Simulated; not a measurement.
A first try at a relaxed scan of one distance of BBrH₂S, SMILES SBBr, using the Python package of the program (0.2.0).

`relaxed_scan_bbrh2s.py`
```python
'''One bond of BBrH2S held at set lengths while the rest relaxes.'''

import dft as az
import numpy as np

SETTINGS = {
    'xc': 'PBE',
}

geometry_ang = [
    ('S', (-1.3277, 0.4716, 0.1457)),
    ('B', (0.4305, 0.0349, 0.3136)),
    ('Br', (0.9137, -1.8858, 0.4704)),
    ('H', (-1.237, 0.4391, -1.2727)),
    ('H', (1.2705, 0.8666, 0.3016)),
]
molecule = az.Crystal.molecule()
for symbol, xyz in geometry_ang:
    molecule = molecule.atom(symbol, xyz)

calculation = molecule.calculation().functional(SETTINGS['xc'])
symbols = [site.symbol for site in molecule.cartesian_sites]
pairs = [(0, 1), (0, 3), (1, 2), (1, 4)]
print('held (A)   E (eV)        ', '  '.join(f'{symbols[i]}{i}-{symbols[j]}{j}' for i, j in pairs))
for length in [1.83, 1.99, 2.15, 2.38, 2.68]:
    r = calculation.relax(constraints=[az.DistanceConstraint((1, 2), at=length)], force_tolerance=0.02, max_steps=60).run().report
    xyz = np.array(r['positions_ang'])
    print(f'{length:6.2f} {r["free_energy_ev"]:14.5f}  ', '  '.join(f'{np.linalg.norm(xyz[i] - xyz[j]):.3f}' for i, j in pairs))
```

```console
$ python relaxed_scan_bbrh2s.py
held (A)   E (eV)         S0-B1  S0-H3  B1-Br2  B1-H4
Traceback (most recent call last):
  File "relaxed_scan_bbrh2s.py", line 26, in <module>
    r = calculation.relax(constraints=[az.DistanceConstraint((1, 2), at=length)], force_tolerance=0.02, max_steps=60).run().report
        ~~~~~~~~~~~~~~~~~~~~~~~~~~~~~~~~~~~~~~~~~~~~~~~~~~~~~~~~~~~~~~~~~~~~~~~~~~~~~~~~~~~~~~~~~~~~~~~~~~~~~~~~~~~~~~~~~^^
  ...
dft.RefusalError: crystal.periodic: [false, false, false] — plane waves serve no molecule in free space; run it in a periodic box (the manual's SCF settings, § Molecules in a box). Leave crystal.periodic out and type crystal.lattice, kpoints, scf.occupations.method, an open shell's moments and, for an ion, output.charged_corrections. Or set basis.gaussian
```
(Library frames cut from the traceback.)

Find the fault and give the corrected script.

The fault: no basis is stated. The change:

Script `relaxed_scan_bbrh2s.py`:
```python
'''One bond of BBrH2S held at set lengths while the rest relaxes.'''

import dft as az
import numpy as np

SETTINGS = {
    'basis_set': 'def2-SVP',
    'xc': 'PBE',
}

geometry_ang = [
    ('S', (-1.3277, 0.4716, 0.1457)),
    ('B', (0.4305, 0.0349, 0.3136)),
    ('Br', (0.9137, -1.8858, 0.4704)),
    ('H', (-1.237, 0.4391, -1.2727)),
    ('H', (1.2705, 0.8666, 0.3016)),
]
molecule = az.Crystal.molecule()
for symbol, xyz in geometry_ang:
    molecule = molecule.atom(symbol, xyz)

calculation = molecule.calculation()
calculation = calculation.basis(gaussian=SETTINGS['basis_set'])
calculation = calculation.functional(SETTINGS['xc'])
symbols = [site.symbol for site in molecule.cartesian_sites]
pairs = [(0, 1), (0, 3), (1, 2), (1, 4)]
print('held (A)   E (eV)        ', '  '.join(f'{symbols[i]}{i}-{symbols[j]}{j}' for i, j in pairs))
for length in [1.83, 1.99, 2.15, 2.38, 2.68]:
    r = calculation.relax(constraints=[az.DistanceConstraint((1, 2), at=length)], force_tolerance=0.02, max_steps=60).run().report
    xyz = np.array(r['positions_ang'])
    print(f'{length:6.2f} {r["free_energy_ev"]:14.5f}  ', '  '.join(f'{np.linalg.norm(xyz[i] - xyz[j]):.3f}' for i, j in pairs))
```

The mended script runs so:

`python relaxed_scan_bbrh2s.py` gives:
```text
held (A)   E (eV)         S0-B1  S0-H3  B1-Br2  B1-H4
DeckWarning: relax.constraints: the input's atoms, or those drawn, lie off the distances that are held; a relaxation that starts there is brought onto them ahead of its first SCF, by positions alone, [...]
  1.83   -81563.28300   1.798  1.363  1.830  1.211
  1.99   -81563.31766   1.783  1.365  1.990  1.209
  2.15   -81563.02017   1.771  1.366  2.150  1.206
  2.38   -81562.37683   1.755  1.369  2.380  1.203
  2.68   -81561.50060   1.741  1.373  2.680  1.201
```
(Warnings from the package without file and line, shortened, repeats left out.)

Notes:
- Total energies depend on the basis set; only differences at equal settings carry meaning.
- The energies are electronic: no zero-point or thermal terms, and the basis set is short of its limit.
- Run time: 110 s on 1 thread of Arm Neoverse V2 (shared host), peak memory 0.22 GiB.
